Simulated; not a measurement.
# Si3C3F: the cost of one run

Program: an electronic-structure code. Level of theory: DFT PBEsol, scalar-relativistic, plane waves, PAW. These are calculated values, not measurements.

The COD entry's cell or inner coordinates are ideal or old and differ from later refinements, so a difference from it is no clean test against experiment.

1 further run of the same task is left out (it didn't finish). Runs told in other sessions of the task aren't counted.

## (1) Starting point

It takes space group F-43m (No. 216, cubic). Conventional cell: a = 4.348 Å, b = 4.348 Å, c = 4.348 Å, α = 90.00°, β = 90.00°, γ = 90.00°. Si (site symmetry -43m) has 4 C at 1.88 Å in its first shell of neighbours. C (site symmetry -43m) is surrounded by 4 Si at 1.88 Å.

Coordinates:

```cif
data_structure
_symmetry_space_group_name_H-M 'P 1'
_symmetry_Int_Tables_number 1
_cell_length_a 3.0745
_cell_length_b 3.0745
_cell_length_c 3.0745
_cell_angle_alpha 60.000
_cell_angle_beta 60.000
_cell_angle_gamma 60.000
_cell_volume 20.55
loop_
_atom_site_label
_atom_site_type_symbol
_atom_site_fract_x
_atom_site_fract_y
_atom_site_fract_z
_atom_site_occupancy
Si1 Si 0.00000 0.00000 0.00000 1
C1 C 0.75000 0.75000 0.75000 1
```

Source of the structure: the Crystallography Open Database.

## (6) Setting up the map

Atoms count from 1 in the order of the input.

F is moved along a line over the surface and along the normal, above a rigid substrate.

- position of F7 along the diagonal of the surface cell, from above Si6: 8 values from 0.00 to 3.81 Å, periodic
- height of F7 above the plane of Si6: 8 values from −0.30 to 3.43 Å

Nothing else is relaxed. Points are written as (first, second).

(The set-up runs are not shown.)

## (7) Point (0.00 Å, 2.73 Å)

File input.yaml:

```yaml
crystal:
  lattice:
    - [3.0807229203, 0.0, 0.0]
    - [0.0, 3.0807229203, 0.0]
    - [0.0, 0.0, 22.4397802203]
  atoms:
    - { symbol: C, position: [0.0, 0.5, 0.1782548653] }
    - { symbol: Si, position: [0.5, 0.5, 0.2267936666] }
    - { symbol: C, position: [0.5, 0.0, 0.2753324679] }
    - { symbol: Si, position: [0.0, 0.0, 0.3227303214] }
    - { symbol: C, position: [0.0, 0.5, 0.3715446449] }
    - { symbol: Si, position: [0.5, 0.5, 0.4206716879] }
    - { symbol: F, position: [0.5, 0.5, 0.5423306334], spin: 1.0 }
basis:
  ecutwfc: 420
kpoints:
  mp_grid: { grid: [9, 9, 1] }
hamiltonian:
  xc: pbesol
  pseudopotentials: { kind: paw, paw: { folder: soft_1 } }
scf:
  occupations: { method: gaussian, width: 0.05 }
output:
  forces: true
  eigenvalues: true
  populations: true
magnetization:
  spin_polarized: true
efield:
  axis: 3
  dipole_correction: true
  ramp_width: 0.04
```

Run with:

```bash
$ dft run input.yaml --threads 1 --pin off --max-ram 3072MiB --backend cpu --events-out ev --progress --plain --runs-dir out
```

What time and memory should one allow on 1 thread of Arm Neoverse V2, shared host?

About 51 s, with a peak of 0.49 GiB.
